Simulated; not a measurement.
# SnAu5: one candidate structure, part 3 of 3

Where does SnAu5 go from the start given, CaCu5 type (P6/mmm, No. 191)?

DFT PBE, scalar-relativistic, plane waves, PAW. The steps go on from the part before.

## (4) Relaxing cell and atoms

Contents of input.yaml:

```yaml
crystal:
  lattice:
    - [5.5820760679, 0.0, 0.0]
    - [-2.791038034, 4.8342196807, 0.0]
    - [0.0, 0.0, 4.7194957322]
  atoms:
    - { symbol: Sn, position: [0.0, 0.0, 0.0] }
    - { symbol: Au, position: [0.3333333333, 0.6666666667, 0.0] }
    - { symbol: Au, position: [0.6666666667, 0.3333333333, 0.0] }
    - { symbol: Au, position: [0.5, 0.0, 0.5] }
    - { symbol: Au, position: [0.5, 0.5, 0.5] }
    - { symbol: Au, position: [0.0, 0.5, 0.5] }
basis:
  ecutwfc: 420
kpoints:
  mp_grid: { grid: [12, 12, 8] }
hamiltonian:
  xc: pbe
scf:
  occupations: { method: gaussian, width: 0.1 }
output:
  forces: true
  stress: true
  eigenvalues: true
relax:
  adjacent_minimum: "off"
  f_tol: 0.01
  max_steps: 80
  cell: { stress_tol: 0.05 }
```

The run is started by

```bash
$ dft run input.yaml --threads 1 --pin off --max-ram 2560MiB --backend cpu --events-out ev --progress --plain --runs-dir out
```

The program printed:

```text
Warning: RAYON_NUM_THREADS=1 ignored (pool sized by the plan → 1); use --threads N
[... 9 set-up lines as earlier in the session ...]
Crystal: 6 atoms, lattice volume = 127.356 Å³
Basis set: ecut = 420 eV, 2511 PW (Γ), exchange–correlation on 80×80×64 points (8 copies of the dense FFT grid, shifted against one another)
Bands: 66, of which v1, the nominal top of the filled ones, is band 55 counted from 1 (54 counted from 0)
[... 1 set-up line as earlier in the session ...]
Space group: P6/mmm (ITA 191), of the structure as read, at distance tolerance 5.0e-5 Å
k-points: 95 of 1152
[... 8 set-up lines as earlier in the session ...]
SCF iter   1: F=—  HF=-71770.593583 eV  |F-HF|=—  |Δ(HF+E_count)|=         —  Δρ=3.26e-3  dr2=1.50e-2  ethr=1.77e-3  ⟨swp⟩=6.3  Hψ=22928  notcnv=0  defer=96
preconditioner: auto → LDOS  [metal: Δε(μ)=0.024 eV  Ē_g=11.564 eV  σ=0.100 eV  W_gap=0.13  n_scr=44 (ndim 8)  ℏωp=27.3 eV  f_vac=0.014  D(μ)=2.44/eV (n_scr^D=20)  β→1.0]
SCF iter   2: F=—  HF=-71770.592784 eV  |F-HF|=—  |Δ(HF+E_count)|=   7.98e-4  Δρ=1.40e-3  dr2=2.19e-3  ethr=1.38e-5  ⟨swp⟩=2.3  Hψ=10959  notcnv=0  defer=154
SCF iter   3: F=—  HF=-71770.592234 eV  |F-HF|=—  |Δ(HF+E_count)|=   5.51e-4  Δρ=4.76e-4  dr2=3.32e-4  ethr=2.01e-6  ⟨swp⟩=2.2  Hψ=10293  notcnv=0  defer=154
SCF iter   4: F=—  HF=-71770.592157 eV  |F-HF|=—  |Δ(HF+E_count)|=   7.62e-5  Δρ=8.68e-5  dr2=1.75e-5  ethr=3.05e-7  ⟨swp⟩=2.0  Hψ=8483  notcnv=0  defer=154
SCF iter   5: F=—  HF=-71770.592106 eV  |F-HF|=—  |Δ(HF+E_count)|=   5.09e-5  Δρ=2.72e-5  dr2=1.81e-6  ethr=1.60e-8  ⟨swp⟩=2.0  Hψ=8641  notcnv=0  defer=154
SCF iter   6: F=—  HF=-71770.592107 eV  |F-HF|=—  |Δ(HF+E_count)|=   4.44e-7  Δρ=1.39e-5  dr2=2.61e-7  ethr=1.66e-9  ⟨swp⟩=2.0  Hψ=9187  notcnv=0  defer=154
SCF iter   7: F=-71770.592107 eV  HF=-71770.592107 eV  |F-HF|=5.82e-9  |Δ(HF+E_count)|=   3.93e-8  Δρ=2.59e-6  dr2=8.32e-9  ethr=9.17e-11  ⟨swp⟩=9.6  Hψ=27159  notcnv=0
SCF 1 converged in 7 iterations: F = -71770.592107 eV  dr2 = 8.32e-9
relax step   1: F+E_penalty+E_count = -71770.59210684 eV  Δ(F+E_penalty+E_count) = +0.000e0 eV  max|allowed force component| = 1.503e-17 eV/Å  Δτ_max = 0.0000 Å  P = +0.005 GPa  Ω = 127.356 Å³  (7 SCF iters, dr2 threshold 1.00e-7 eV, accepted)
Crystal: 6 atoms, lattice volume = 127.343 Å³
Basis set: ecut = 420 eV, 2487 PW (Γ), exchange–correlation on 80×80×64 points (8 copies of the dense FFT grid, shifted against one another)
[... 2 set-up lines as earlier in the session ...]
iter 1 solved again at ethr=2.97e-7 eV; its pass at ethr=3.10e-3 eV (dr2=3.24e-4 eV) is discarded
SCF iter   1: F=—  HF=-71770.592758 eV  |F-HF|=—  |Δ(HF+E_count)|=         —  Δρ=2.85e-4  dr2=4.65e-5  ethr=2.97e-7  ⟨swp⟩=3.0  Hψ=26868  notcnv=0
preconditioner: auto → LDOS  [metal: Δε(μ)=0.019 eV  Ē_g=11.545 eV  σ=0.100 eV  W_gap=0.11  n_scr=46 (ndim 8)  ℏωp=27.3 eV  f_vac=0.016  D(μ)=2.59/eV (n_scr^D=20)  β→1.0]
SCF iter   2: F=—  HF=-71770.592691 eV  |F-HF|=—  |Δ(HF+E_count)|=   6.69e-5  Δρ=6.31e-5  dr2=3.50e-6  ethr=4.26e-8  ⟨swp⟩=2.7  Hψ=10487  notcnv=0
SCF iter   3: F=-71770.592690 eV  HF=-71770.592690 eV  |F-HF|=3.12e-8  |Δ(HF+E_count)|=   1.37e-6  Δρ=1.22e-5  dr2=1.19e-7  ethr=1.48e-10  ⟨swp⟩=4.8  Hψ=31400  notcnv=0
SCF 2 converged in 3 iterations: F = -71770.592690 eV  dr2 = 1.19e-7
relax step   2: F+E_penalty+E_count = -71770.59268961 eV  Δ(F+E_penalty+E_count) = -5.828e-4 eV  max|allowed force component| = 2.024e-17 eV/Å  Δτ_max = 0.0000 Å  P = -0.019 GPa  Ω = 127.343 Å³  energy of the carried Pulay correction = +5.729e-6 eV  (3 SCF iters, dr2 threshold 1.61e-7 eV, accepted)
Crystal: 6 atoms, lattice volume = 127.205 Å³
Basis set: ecut = 420 eV, 2475 PW (Γ), exchange–correlation on 80×80×64 points (8 copies of the dense FFT grid, shifted against one another)
iter 1 solved again at ethr=1.07e-7 eV; its pass at ethr=3.10e-3 eV (dr2=1.17e-4 eV) is discarded
SCF iter   1: F=—  HF=-71770.592863 eV  |F-HF|=—  |Δ(HF+E_count)|=         —  Δρ=1.86e-4  dr2=4.24e-5  ethr=1.07e-7  ⟨swp⟩=3.0  Hψ=25847  notcnv=0
preconditioner: auto → LDOS  [metal: Δε(μ)=0.025 eV  Ē_g=11.552 eV  σ=0.100 eV  W_gap=0.14  n_scr=46 (ndim 8)  ℏωp=27.3 eV  f_vac=0.016  D(μ)=2.62/eV (n_scr^D=20)  β→1.0]
SCF iter   2: F=—  HF=-71770.592806 eV  |F-HF|=—  |Δ(HF+E_count)|=   5.73e-5  Δρ=6.88e-5  dr2=5.46e-6  ethr=3.89e-8  ⟨swp⟩=2.0  Hψ=9009  notcnv=0
SCF iter   3: F=—  HF=-71770.592789 eV  |F-HF|=—  |Δ(HF+E_count)|=   1.70e-5  Δρ=3.82e-5  dr2=2.08e-6  ethr=5.01e-9  ⟨swp⟩=2.0  Hψ=11449  notcnv=0
SCF iter   4: F=—  HF=-71770.592788 eV  |F-HF|=—  |Δ(HF+E_count)|=   5.08e-7  Δρ=1.32e-5  dr2=2.54e-7  ethr=1.91e-9  ⟨swp⟩=2.1  Hψ=8672  notcnv=0
SCF iter   5: F=—  HF=-71770.592788 eV  |F-HF|=—  |Δ(HF+E_count)|=   6.79e-8  Δρ=3.37e-6  dr2=2.04e-8  ethr=2.33e-10  ⟨swp⟩=2.4  Hψ=9666  notcnv=0
SCF iter   6: F=-71770.592788 eV  HF=-71770.592788 eV  |F-HF|=5.09e-10  |Δ(HF+E_count)|=   4.39e-9  Δρ=6.46e-7  dr2=6.61e-10  ethr=9.46e-12  ⟨swp⟩=4.4  Hψ=20317  notcnv=0
SCF 3 converged in 6 iterations: F = -71770.592788 eV  dr2 = 6.61e-10
relax step   3: F+E_penalty+E_count = -71770.59278838 eV  Δ(F+E_penalty+E_count) = -9.877e-5 eV  max|allowed force component| = 1.224e-17 eV/Å  Δτ_max = 0.0000 Å  P = +0.074 GPa  Ω = 127.205 Å³  energy of the carried Pulay correction = +4.839e-5 eV  (6 SCF iters, dr2 threshold 1.03e-8 eV, accepted)
iter 1 solved again at ethr=2.35e-8 eV; its pass at ethr=3.10e-3 eV (dr2=2.56e-5 eV) is discarded
SCF iter   1: F=—  HF=-71770.592833 eV  |F-HF|=—  |Δ(HF+E_count)|=         —  Δρ=1.06e-4  dr2=3.32e-5  ethr=2.35e-8  ⟨swp⟩=2.0  Hψ=24109  notcnv=0
preconditioner: auto → LDOS  [metal: Δε(μ)=0.022 eV  Ē_g=11.546 eV  σ=0.100 eV  W_gap=0.12  n_scr=46 (ndim 8)  ℏωp=27.3 eV  f_vac=0.016  D(μ)=2.62/eV (n_scr^D=20)  β→1.0]
SCF iter   2: F=—  HF=-71770.592771 eV  |F-HF|=—  |Δ(HF+E_count)|=   6.19e-5  Δρ=7.58e-5  dr2=6.59e-6  ethr=2.35e-8  ⟨swp⟩=2.0  Hψ=8950  notcnv=0
SCF iter   3: F=—  HF=-71770.592761 eV  |F-HF|=—  |Δ(HF+E_count)|=   9.28e-6  Δρ=3.00e-5  dr2=1.54e-6  ethr=6.04e-9  ⟨swp⟩=2.0  Hψ=10939  notcnv=0
SCF iter   4: F=—  HF=-71770.592761 eV  |F-HF|=—  |Δ(HF+E_count)|=   3.81e-7  Δρ=8.10e-6  dr2=1.57e-7  ethr=1.41e-9  ⟨swp⟩=2.5  Hψ=9489  notcnv=0
SCF iter   5: F=-71770.592761 eV  HF=-71770.592761 eV  |F-HF|=2.74e-9  |Δ(HF+E_count)|=   3.74e-8  Δρ=1.56e-6  dr2=3.89e-9  ethr=1.31e-11  ⟨swp⟩=3.3  Hψ=23239  notcnv=0
the search or the solves at the SCF's close seem to have found levels that the self-consistency loop had missed (the run counts 1). By its estimate they hold under 1e-12 electrons; where the run keeps them, the occupations were computed again with them
SCF 4 converged in 5 iterations: F = -71770.592761 eV  dr2 = 3.89e-9
relax step   4: F+E_penalty+E_count = -71770.59276093 eV  Δ(F+E_penalty+E_count) = +2.745e-5 eV  max|allowed force component| = 1.137e-17 eV/Å  Δτ_max = 0.0000 Å  P = -0.038 GPa  Ω = 127.343 Å³  energy of the carried Pulay correction = +7.008e-6 eV  (5 SCF iters, dr2 threshold 1.43e-8 eV, accepted)
Crystal: 6 atoms, lattice volume = 127.298 Å³
iter 1 solved again at ethr=4.47e-9 eV; its pass at ethr=3.10e-3 eV (dr2=4.88e-6 eV) is discarded
SCF iter   1: F=—  HF=-71770.592849 eV  |F-HF|=—  |Δ(HF+E_count)|=         —  Δρ=4.12e-5  dr2=3.74e-6  ethr=4.47e-9  ⟨swp⟩=2.4  Hψ=24341  notcnv=0
preconditioner: auto → LDOS  [metal: Δε(μ)=0.023 eV  Ē_g=11.547 eV  σ=0.100 eV  W_gap=0.13  n_scr=46 (ndim 8)  ℏωp=27.3 eV  f_vac=0.016  D(μ)=2.61/eV (n_scr^D=20)  β→1.0]
SCF iter   2: F=—  HF=-71770.592782 eV  |F-HF|=—  |Δ(HF+E_count)|=   6.66e-5  Δρ=2.50e-5  dr2=7.03e-7  ethr=3.43e-9  ⟨swp⟩=2.0  Hψ=8959  notcnv=0
SCF iter   3: F=—  HF=-71770.592782 eV  |F-HF|=—  |Δ(HF+E_count)|=   1.74e-7  Δρ=9.85e-6  dr2=1.59e-7  ethr=6.45e-10  ⟨swp⟩=2.0  Hψ=10960  notcnv=0
SCF iter   4: F=—  HF=-71770.592782 eV  |F-HF|=—  |Δ(HF+E_count)|=   3.97e-8  Δρ=2.50e-6  dr2=1.45e-8  ethr=1.46e-10  ⟨swp⟩=2.1  Hψ=8608  notcnv=0
SCF iter   5: F=-71770.592782 eV  HF=-71770.592782 eV  |F-HF|=2.33e-10  |Δ(HF+E_count)|=   3.39e-9  Δρ=4.50e-7  dr2=3.68e-10  ethr=6.93e-12  ⟨swp⟩=4.2  Hψ=19937  notcnv=0
SCF 5 converged in 5 iterations: F = -71770.592782 eV  dr2 = 3.68e-10
relax step   5: F+E_penalty+E_count = -71770.59278206 eV  Δ(F+E_penalty+E_count) = -2.113e-5 eV  max|allowed force component| = 1.156e-17 eV/Å  Δτ_max = 0.0000 Å  P = +0.000 GPa  Ω = 127.298 Å³  energy of the carried Pulay correction = +2.026e-5 eV  (5 SCF iters, dr2 threshold 7.55e-9 eV, accepted)
[... 1 set-up line as earlier in the session ...]
iter 1 solved again at ethr=3.79e-8 eV; its pass at ethr=3.10e-3 eV (dr2=4.13e-5 eV) is discarded
SCF iter   1: F=—  HF=-71770.592825 eV  |F-HF|=—  |Δ(HF+E_count)|=         —  Δρ=3.39e-5  dr2=4.94e-8  ethr=3.79e-8  ⟨swp⟩=3.9  Hψ=39575  notcnv=0
preconditioner: auto → LDOS  [metal: Δε(μ)=0.023 eV  Ē_g=11.548 eV  σ=0.100 eV  W_gap=0.13  n_scr=46 (ndim 8)  ℏωp=27.3 eV  f_vac=0.016  D(μ)=2.61/eV (n_scr^D=20)  β→1.0]
SCF iter   2: F=—  HF=-71770.592767 eV  |F-HF|=—  |Δ(HF+E_count)|=   5.80e-5  Δρ=1.83e-6  dr2=1.62e-9  ethr=4.53e-11  ⟨swp⟩=2.3  Hψ=11624  notcnv=0
SCF iter   3: F=—  HF=-71770.592767 eV  |F-HF|=—  |Δ(HF+E_count)|=  7.28e-10  Δρ=3.84e-7  dr2=1.27e-10  ethr=1.00e-12  ⟨swp⟩=7.9  Hψ=29430  notcnv=0
SCF iter   4: F=-71770.592767 eV  HF=-71770.592767 eV  |F-HF|=1.46e-11  |Δ(HF+E_count)|=  1.02e-10  Δρ=1.13e-7  dr2=1.53e-11  ethr=1.00e-12  ⟨swp⟩=4.1  Hψ=19839  notcnv=0
SCF 6 converged in 4 iterations: F = -71770.592767 eV  dr2 = 1.53e-11
relax step   6: F+E_penalty+E_count = -71770.59276738 eV  Δ(F+E_penalty+E_count) = +1.468e-5 eV  max|allowed force component| = 1.484e-17 eV/Å  Δτ_max = 0.0000 Å  P = +0.000 GPa  Ω = 127.298 Å³  stress off target by 1.78e-3 GPa  SCF on the basis re-selected at this cell (its energy is not comparable with the rows above)  (4 SCF iters)
basis re-selected at this cell: Δ(F+E_penalty+E_count) = +1.468e-5 eV, ΔP = +0.000 GPa vs the last step (what re-selecting the basis moved, of the pressure what is left beyond the Pulay correction that the steps carried, after the strain that the cell walked since its last selection, with what the two solves' SCF thresholds leave and, on support functions, any second-order correction that the steps lacked; it is no measure of the basis error at this ecutwfc). This SCF's stress stands 1.78e-3 GPa from its target on what of the cell is left free (relax.cell.stress_tol is 5.00e-2 GPa) and its largest allowed force component is 1.48e-17 eV/Å (relax.f_tol is 1.00e-2 eV/Å): within both
SCF converged after 4 iterations
Free energy (F): -71770.592767 eV
Harris-Foulkes:  -71770.592767 eV  (|F-HF|=1.46e-11)
Internal energy: -71770.579703 eV  (E = F + TS)
E sigma→0 (E₀):  -71770.586235 eV
Entropy (-TS):   -0.013064 eV (-2.177 meV/atom)
Fermi energy:    15.584244 eV
--- Per-component energies (eV) ---
  E_band       = -1510.629891
  E_kinetic    = 3206.059666
  E_local      = -12100.486119  (includes V_loc(G=0)·N_el)
  E_nonlocal   = 336.375085
  E_hartree    = 5337.816339
  E_xc         = -1521.526979
  E_vxc        = -1470.176525  (∫ρ·V_xc dr)
  E_paw        = -52666.364453  (= ΣΔE_a)
  E_vpaw       = -2158.041562  (= ΣTr[D̂ρ^β])
  E_aug_tail   = 0.007276  (compensation charges beyond the density's cutoff)
  E_ewald      = -14362.460519
  E_smearing   = -0.013064  (= −TS)
  E_closure    = 0.000000  (closes the sum)
  Σ components = -71770.592767   (vs F -71770.592767, Δ=0.00e0)
--- Forces (eV/Å), atoms counted from 1 ---
  atom   1  Sn     0.00000000     0.00000000     0.00000000
  atom   2  Au     0.00000000    -0.00000000    -0.00000000
  atom   3  Au    -0.00000000     0.00000000     0.00000000
  atom   4  Au     0.00000000     0.00000000     0.00000000
  atom   5  Au    -0.00000000     0.00000000     0.00000000
  atom   6  Au     0.00000000     0.00000000     0.00000000
  max |Σ_I F_I| component: 1.16e-18 eV/Å
--- Stress (GPa, compression-positive) ---
        0.001093      -0.000000       0.000000
       -0.000000       0.001093       0.000000
        0.000000       0.000000      -0.001783
  P = ⅓ Tr σ = 0.0001 GPa (0.001 kbar)
--- Band table (eV; the first three rows and the last of 95) ---
  k-point 0: bands = ["-89.7320", "-89.7306", "-89.6573", "-89.6472", "-89.6472", "-41.3071", "-41.2724", "-41.2039", "-41.1786", "-41.1786", "-41.1749", "-41.1749", "-41.1216", "-41.1216", "-41.0924", "-41.0924", "-41.0499", "-41.0185", "-41.0185", "-40.9791", "-6.2137", "-6.1914", "-6.1914", "-6.1529", "-6.1529", "6.1338", "8.0351", "9.9898", "9.9913", "9.9913", "10.1895", "10.1895", "10.3510", "10.5845", "10.5845", "11.0428", "11.0885", "11.0885", "11.2195", "11.2195", "11.6298", "12.2986", "12.2986", "12.7011", "12.7921", "12.7921", "12.8778", "12.9098", "12.9098", "13.8732", "13.8732", "14.3630", "14.6027", "15.0424", "15.8797", "15.8797", "17.5589", "17.5589", "18.7388", "19.3657", "21.1397", "21.1397", "22.1312", "23.4906", "23.4906", "24.6735"]
  k-point 1: bands = ["-89.7319", "-89.7306", "-89.6574", "-89.6472", "-89.6472", "-41.3151", "-41.2655", "-41.1958", "-41.1799", "-41.1799", "-41.1765", "-41.1765", "-41.1237", "-41.1237", "-41.0874", "-41.0874", "-41.0570", "-41.0186", "-41.0186", "-40.9791", "-6.2132", "-6.1915", "-6.1915", "-6.1529", "-6.1529", "6.2516", "8.0691", "9.6133", "9.9353", "9.9353", "10.2203", "10.2203", "10.3935", "10.4646", "10.4646", "11.0587", "11.0587", "11.3775", "11.3775", "11.4809", "11.5459", "12.4101", "12.4101", "12.6703", "12.6967", "12.8167", "12.8167", "13.0043", "13.0043", "13.6691", "13.6691", "14.3363", "14.3631", "15.0834", "16.0463", "16.0463", "17.5402", "17.5402", "18.4155", "20.1367", "20.7323", "20.7323", "21.5451", "22.3987", "22.3987", "25.4406"]
  k-point 2: bands = ["-89.7318", "-89.7306", "-89.6575", "-89.6472", "-89.6472", "-41.3309", "-41.2465", "-41.1901", "-41.1901", "-41.1797", "-41.1704", "-41.1704", "-41.1296", "-41.1296", "-41.0771", "-41.0771", "-41.0764", "-41.0188", "-41.0188", "-40.9791", "-6.2120", "-6.1917", "-6.1917", "-6.1528", "-6.1528", "6.5875", "8.1316", "9.1183", "9.7475", "9.7475", "10.2587", "10.2587", "10.4243", "10.4243", "10.4724", "11.1048", "11.1048", "11.1212", "11.5141", "11.5141", "12.1956", "12.3651", "12.5995", "12.5995", "12.6863", "12.8329", "12.8329", "13.2302", "13.2302", "13.3551", "13.3551", "13.8035", "14.3632", "15.2302", "16.4562", "16.4562", "17.4774", "17.4774", "18.0739", "19.8444", "19.8444", "20.3471", "21.1227", "21.1227", "21.6780", "27.0213"]
  k-point 94: bands = ["-89.7311", "-89.7311", "-89.6525", "-89.6525", "-89.6472", "-41.2631", "-41.2631", "-41.2034", "-41.1835", "-41.1835", "-41.1532", "-41.1532", "-41.1526", "-41.1036", "-41.0853", "-41.0853", "-41.0654", "-41.0614", "-41.0152", "-41.0152", "-6.2093", "-6.1924", "-6.1924", "-6.1536", "-6.1536", "8.0828", "9.4305", "9.4305", "9.6621", "9.6621", "9.7774", "10.3803", "10.5828", "10.5828", "10.8505", "10.8505", "11.2545", "11.2545", "11.3468", "11.4247", "11.4247", "11.9299", "12.1461", "12.2543", "12.3323", "12.6295", "12.6295", "12.6714", "12.6799", "12.6799", "13.1917", "13.4517", "13.4517", "14.0148", "14.0148", "14.9768", "18.8221", "19.3550", "19.3550", "19.3579", "21.9063", "21.9063", "24.0439", "24.0439", "25.1267", "26.5389"]
--- Relaxed structure (5 steps of the walk, 5 accepted, 1 SCFs on fresh bases) ---
  F+E_penalty+E_count = -71770.59276738 eV   max|allowed force component| = 1.484e-17 eV/Å   (the final SCF, on the basis selected at the relaxed cell)
  cell:  # Å, volume = 127.2985 Å³
    - [5.56883368861628, 2.879894457429067e-11, 0.0]
    - [-2.7844168443330806, 4.822751443777899, 0.0]
    - [0.0, 0.0, 4.739843511169027]
  atoms:
    - { symbol: Sn, position: [-2.5735534792518685e-35, 7.469910108230181e-36, 0.0] }
    - { symbol: Au, position: [0.3333333333333333, 0.6666666666666666, 0.0] }
    - { symbol: Au, position: [0.6666666666666666, 0.3333333333333333, 0.0] }
    - { symbol: Au, position: [0.49999999999999994, -4.0389678347315804e-28, 0.49999999999999994] }
    - { symbol: Au, position: [0.49999999999999994, 0.49999999999999994, 0.49999999999999994] }
    - { symbol: Au, position: [0.0, 0.4999999999999999, 0.49999999999999994] }
```

Wall time 3.6 min (1 thread of Intel Xeon Platinum 8175M at 2.50GHz (Skylake/Cascade Lake), shared host); peak memory 0.85 GiB.

Relaxation path:

| step | E - E(step 1) (eV/cell) | largest force component (eV/Å) | pressure (GPa) | volume (Å³) |
| --- | --- | --- | --- | --- |
| 1 | 0.0000 | 0.0000 | 0.00 | 127.36 |
| 2 | -0.0006 | 0.0000 | -0.02 | 127.34 |
| 3 | -0.0007 | 0.0000 | 0.07 | 127.20 |
| 4 | -0.0007 | 0.0000 | -0.04 | 127.34 |
| 5 | -0.0007 | 0.0000 | 0.00 | 127.30 |
| 6 | -0.0007 | 0.0000 | 0.00 | 127.30 |

Step 1 is the start. Step 6 repeats the geometry before it on a plane-wave basis chosen anew for that cell, so its energy need not be comparable with the rows above.

|  | before | after | change |
| --- | --- | --- | --- |
| a (Å) | 5.582 | 5.569 | -0.2 % |
| b (Å) | 5.582 | 5.569 | -0.2 % |
| c (Å) | 4.719 | 4.740 | +0.4 % |
| volume (Å³/atom) | 21.23 | 21.22 | 0.0 % |
| shortest distance (Å) | 2.791 | 2.784 | -0.2 % |
| space group (0.01 Å) | P6/mmm | P6/mmm | same |

The run keeps the 24 symmetry operations of the start, so it could not have lowered the symmetry.

## (5) Variant: pseudopotentials.kind nc, hubbard.sites [{species: Au, l: d, u_eff: 6.0}], hubbard.double_counting amf

Edit input.yaml of step 4 so:

```diff
@@ -2,5 +2,5 @@
   lattice:
-    - [5.5820760679, 0.0, 0.0]
-    - [-2.791038034, 4.8342196807, 0.0]
-    - [0.0, 0.0, 4.7194957322]
+    - [5.5688336886, 0.0, 0.0]
+    - [-2.7844168443, 4.8227514438, 0.0]
+    - [0.0, 0.0, 4.7398435112]
   atoms:
@@ -18,2 +18,4 @@
   xc: pbe
+  pseudopotentials: { kind: nc }
+  hubbard: { sites: [{ species: Au, l: d, u_eff: 6.0 }], double_counting: amf }
 scf:
@@ -22,8 +24,3 @@
   forces: true
+  eigenvalues: true
   stress: true
-  eigenvalues: true
-relax:
-  adjacent_minimum: "off"
-  f_tol: 0.01
-  max_steps: 80
-  cell: { stress_tol: 0.05 }
```

The run is started by

```bash
$ dft run input.yaml --threads 1 --pin off --max-ram 2560MiB --backend cpu --events-out ev --progress --plain --runs-dir out
```

The program printed, cut to the lines that bear on the results:

```text
Warning: basis.ecutwfc = 420 eV is below the records' recommended 1034.032677 eV, and the density's cutoff is lower with it unless basis.ecutrho_ratio is high enough to keep the records' density cutoff: compare with a run at a higher cutoff
Warning: RAYON_NUM_THREADS=1 ignored (pool sized by the plan → 1); use --threads N
[...]
Pseudopotentials: kind: nc
Pseudopotential: Sn, nc, valence charge 14, recommended cutoff 979.609905 eV (normal), Sn.nc.paw
Pseudopotential: Au, nc, valence charge 19, recommended cutoff 1034.032677 eV (normal), Au.nc.paw
[... 1 set-up line as earlier in the session ...]
[...]
  atom   1  Sn     0.00000000     0.00000000     0.00000000
  atom   2  Au     0.00000000     0.00000000     0.00000000
  atom   3  Au    -0.00000000    -0.00000000     0.00000000
  atom   4  Au     0.00000000    -0.00000000     0.00000000
  atom   5  Au     0.00000000     0.00000000     0.00000000
  atom   6  Au     0.00000000    -0.00000000     0.00000000
[...]
--- Stress (GPa, compression-positive) ---
        0.811504      -0.000000       0.000000
       -0.000000       0.811504       0.000000
        0.000000       0.000000       1.727893
  P = ⅓ Tr σ = 1.1170 GPa (11.170 kbar)
--- Band table (eV; the first three rows and the last of 95) ---
[...]
Occupation matrices written to <dir>
```

It took 63 s on 1 thread of Intel Xeon Platinum 8175M at 2.50GHz (Skylake/Cascade Lake), shared host; peak memory 1.1 GiB.

| run | ending | energy change | pressure (GPa) | gap (eV) | force (eV/Å) | cycles | time |
| --- | --- | --- | --- | --- | --- | --- | --- |
| step 4 | converged | - | 0.0 | 0.00 | 0.00 | - | 3.6 min |
| variant | converged | not comparable | 1.1 | 0.00 | 0.00 | 8 | 63 s |

A change of potentials puts the total energy on another scale; the pressure goes from 0.0 to 1.1 GPa. The Hubbard U changed too. The cutoff is far under what these potentials recommend, so these values carry a basis error that can be large.

## (6) Results

The summary covers parts 1 to 3. Changes of volume or cell count from the first structure of part 1.

Formation energies count from the elements, computed with the same settings in runs not shown here.

| quantity | value |
| --- | --- |
| cell | a = 5.569 Å, b = 5.569 Å, c = 4.740 Å, α = 90.00°, β = 90.00°, γ = 120.00° |
| space group | P6/mmm (No. 191) |
| volume | 21.22 Å³/atom |
| gap on the mesh | none (metal) |
| formation energy from the elements | +0.043 eV/atom |

What this shows: The space group stayed P6/mmm, and from the first guess the volume went from 18.52 to 21.22 Å³/atom. The formation energy of +0.04 eV/atom is positive, so the elements lie lower than this structure; another structure of the compound can lie lower. Spin-orbit coupling is left out for Au.
